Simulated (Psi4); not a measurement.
# CH5FOSi (SMILES CO[SiH2]F): HF/STO-3G

What is the vertical ionisation energy of CH5FOSi at HF/STO-3G? 

The results are computed with Psi4 1.11.

2 further runs of the same task are left out: 2 set aside as unsound or not needed. Runs told in other sessions of the task aren't counted.

## Step 1: Starting point

CH5FOSi: 9 atoms, total charge 0, spin state singlet. SMILES: `CO[SiH2]F`. The shape is that of a PBE0-D4/def2-TZVP optimisation. This is one conformer, not always the lowest.

Bond lengths: C1–O2 1.412 Å, O2–Si3 1.623 Å, Si3–F4 1.598 Å, C1–H5 1.094 Å, C1–H6 1.091 Å, C1–H7 1.096 Å, Si3–H8 1.474 Å, Si3–H9 1.483 Å. Some angles: C1–O2–Si3 125.2°, O2–Si3–F4 111.1°, O2–C1–H5 110.6°, O2–C1–H6 108.3°, O2–C1–H7 111.7°, O2–Si3–H8 106.8°, O2–Si3–H9 110.6°, F4–Si3–H8 108.2°, F4–Si3–H9 105.9°, H5–C1–H6 108.8°.

## Step 2: The energy at HF/STO-3G

File calc.py:

```python
import psi4

psi4.set_memory('2200 MB')
psi4.set_num_threads(1)
psi4.core.set_output_file('output.dat', False)

m = psi4.geometry("""
0 1
C     -0.280200     1.150700    -0.688400
O     -0.743600    -0.064200    -0.138000
Si     0.168900    -1.127700     0.679900
F      1.202000    -1.865200    -0.290100
H      0.189600     0.979000    -1.660800
H     -1.135900     1.813600    -0.823000
H      0.443400     1.643500    -0.029000
H     -0.748200    -2.141700     1.231900
H      0.992400    -0.434200     1.700300
symmetry c1
no_reorient
no_com
""")

psi4.set_options(dict(basis='STO-3G', puream=True, e_convergence=1e-09, d_convergence=1e-08, scf_type='pk'))

energy_value, wavefunction = psi4.energy("scf", return_wfn=True)
psi4.oeprop(wavefunction, "LOWDIN_CHARGES", "MAYER_INDICES", "DIPOLE")
print(f'total energy {energy_value:.8f} hartree = {energy_value * 27.211386:.5f} eV')
```

Command:

```console
$ python calc.py
```

output.dat:

```text
[...]
  Running in c1 symmetry.
[...]
  Nuclear repulsion =  182.271974550983259
[...]
  Multiplicity = 1
[...]
  Nalpha       = 21
  Nbeta        = 21
[...]
    Number of basis functions: 29
[...]
   @RHF iter   1:  -497.74219498252103   -2.79108e+00   1.10397e-02 ADIIS/DIIS
[...]
   @RHF iter  10:  -497.82752798285117   -2.21689e-12   8.49394e-09 DIIS
[...]
    Orbital Energies [Eh]
    ---------------------
    Doubly Occupied:
       1A    -68.055412     2A    -25.821271     3A    -20.185823
       4A    -11.092871     5A     -6.032962     6A     -4.059288
       7A     -4.058736     8A     -4.057736     9A     -1.438510
      10A     -1.265591    11A     -0.882974    12A     -0.674818
      13A     -0.580895    14A     -0.577540    15A     -0.535257
      16A     -0.493737    17A     -0.475922    18A     -0.427158
      19A     -0.392490    20A     -0.345767    21A     -0.335158
[...]
  @RHF Final Energy:  -497.82752798285117
   => Energetics <=
    Nuclear Repulsion Energy =            182.2719745509832592
    One-Electron Energy =               -1056.6191773298851331
    Two-Electron Energy =                 376.5196747960507082
    Total Energy =                       -497.8275279828511657
[...]
 Multipole Moments:
 ------------------------------------------------------------------------------------
     Multipole            Electronic (a.u.)      Nuclear  (a.u.)        Total (a.u.)
 ------------------------------------------------------------------------------------
 L = 1.  Multiply by 2.5417464519 to convert [e a0] to [Debye]
 Dipole X            :         -9.9033890           10.0040211            0.1006321
 Dipole Y            :         46.2491214          -45.9653203            0.2838010
 Dipole Z            :         -3.6597328            3.9546299            0.2948971
 Magnitude           :                                                    0.4214666
[...]
```

The script printed:

```text
total energy -497.82752798 hartree = -13546.57703 eV
```

Run time: 1.9 s. Hardware: 1 thread of Intel Xeon Platinum 8375C at 2.90GHz (Ice Lake), shared host; peak memory 0.18 GiB.

## Step 3: The doublet cation: energy and forces at UHF/STO-3G

File job.inp:

```
memory 2200 MB

molecule {
  1 2
  C
  O 1 R2
  Si 2 R3 1 A3
  F 3 R4 2 A4 1 D4
  H 1 R5 2 A5 3 D5
  H 1 R6 5 A6 2 D6
  H 1 R7 6 A7 5 D7
  H 3 R8 4 A8 2 D8
  H 3 R9 8 A9 2 D9

  R2 = 1.411971
  R3 = 1.622544
  A3 = 125.16231
  R4 = 1.59753
  A4 = 111.11274
  D4 = -70.13521
  R5 = 1.093506
  A5 = 110.64255
  D5 = 82.54198
  R6 = 1.090769
  A6 = 108.82825
  D6 = -118.84614
  R7 = 1.096019
  A7 = 108.59726
  D7 = 118.27041
  R8 = 1.47444
  A8 = 108.18408
  D8 = 116.98007
  R9 = 1.483344
  A9 = 114.16085
  D9 = 122.64748
  units angstrom
  symmetry c1
  no_reorient
  no_com
}

set globals {
  basis STO-3G
  reference uhf
  puream true
  e_convergence 1e-09
  d_convergence 1e-08
  scf_type pk
  maxiter 100
}

e_tot, wfn = gradient('scf', return_wfn=True)
oeprop(wfn, 'WIBERG_LOWDIN_INDICES', 'MAYER_INDICES', 'LOWDIN_CHARGES')
```

Command:

```console
$ psi4 -i job.inp -o job.out -n 1
```

job.out (excerpt; [...] marks lines left out):

```text
[...]
  Running in c1 symmetry.
[...]
  Nuclear repulsion =  182.271963020441149
[...]
  Multiplicity = 2
[...]
  Nalpha       = 21
  Nbeta        = 20
[...]
    Number of basis functions: 29
[...]
   @UHF iter   1:  -497.43334972589497   -2.48223e+00   1.22825e-02 DIIS/ADIIS
[...]
   @UHF iter  20:  -497.59022564916700   -5.11591e-13   9.28789e-09 DIIS
[...]
   @S^2 Observed:                7.579020376E-01
[...]
  @UHF Final Energy:  -497.59022564916700
   => Energetics <=
    Nuclear Repulsion Energy =            182.2719630204411487
    One-Electron Energy =               -1043.5469386541067252
    Two-Electron Energy =                 363.6847499844985805
    Total Energy =                       -497.5902256491669959
  UHF NO Occupations:
  HONO-2 :   19  A 1.9989688
  HONO-1 :   20  A 1.9984039
  HONO-0 :   21  A 1.0000000
  LUNO+0 :   22  A 0.0015961
  LUNO+1 :   23  A 0.0010312
[...]
 Multipole Moments:
 ------------------------------------------------------------------------------------
     Multipole            Electronic (a.u.)      Nuclear  (a.u.)        Total (a.u.)
 ------------------------------------------------------------------------------------
 L = 1.  Multiply by 2.5417464519 to convert [e a0] to [Debye]
 Dipole X            :         -2.7809381            3.6635458            0.8826077
 Dipole Y            :         -1.8851786            2.7726126            0.8874339
 Dipole Z            :          3.2311776           -4.2751384           -1.0439609
 Magnitude           :                                                    1.6298435
[...]
  -Total Gradient:
     Atom            X                  Y                   Z
    ------   -----------------  -----------------  -----------------
       1       -0.012405264211    -0.011576449524     0.060274816837
       2        0.005806922934    -0.086848683286     0.038454732473
       3       -0.029318647869     0.140954184176    -0.128024577830
       4        0.013337097493    -0.009231537120     0.013117241154
       5        0.008717265619     0.001371959833    -0.007010011231
       6        0.000420529699    -0.005840067200    -0.000498483267
       7        0.000174637602     0.004606312288    -0.006452334712
       8       -0.000138199444    -0.001586786002     0.029676644976
       9        0.013405658174    -0.031848933167     0.000461971601
[...]
```

Wall time 2.2 s (1 thread of Intel Xeon Platinum 8375C at 2.90GHz (Ice Lake), shared host); peak memory 0.18 GiB.

## Step 4: Summary of results

At HF/STO-3G:

| quantity | value |
| --- | --- |
| singlet CH5FOSi: total energy | -497.82753 Eh |
| singlet CH5FOSi: dipole moment | 1.07 D |
| singlet CH5FOSi: HOMO energy | -9.12 eV |
| singlet CH5FOSi: LUMO energy | 12.80 eV |
| singlet CH5FOSi: HOMO–LUMO gap | 21.92 eV |
| doublet cation: total energy | -497.59023 Eh |
| doublet cation: HOMO energy (highest over α and β) | -16.83 eV |
| doublet cation: LUMO energy (lowest over α and β) | -3.71 eV |
| doublet cation: ⟨S²⟩ | 0.758 |
| doublet cation: largest force on an atom | 9.907 eV/Å |
| vertical ionisation energy (to the doublet cation) | 6.457 eV |

Removing an electron at fixed nuclei costs 6.46 eV (623 kJ/mol). −ε(HOMO) before ionisation, 9.12 eV, is 2.66 eV above this ionisation energy. In a minimal basis such a difference can be off by several eV, whatever the method. With no_com the log's rotational constants are taken about the origin, not the centre of mass, so they aren't the molecule's.
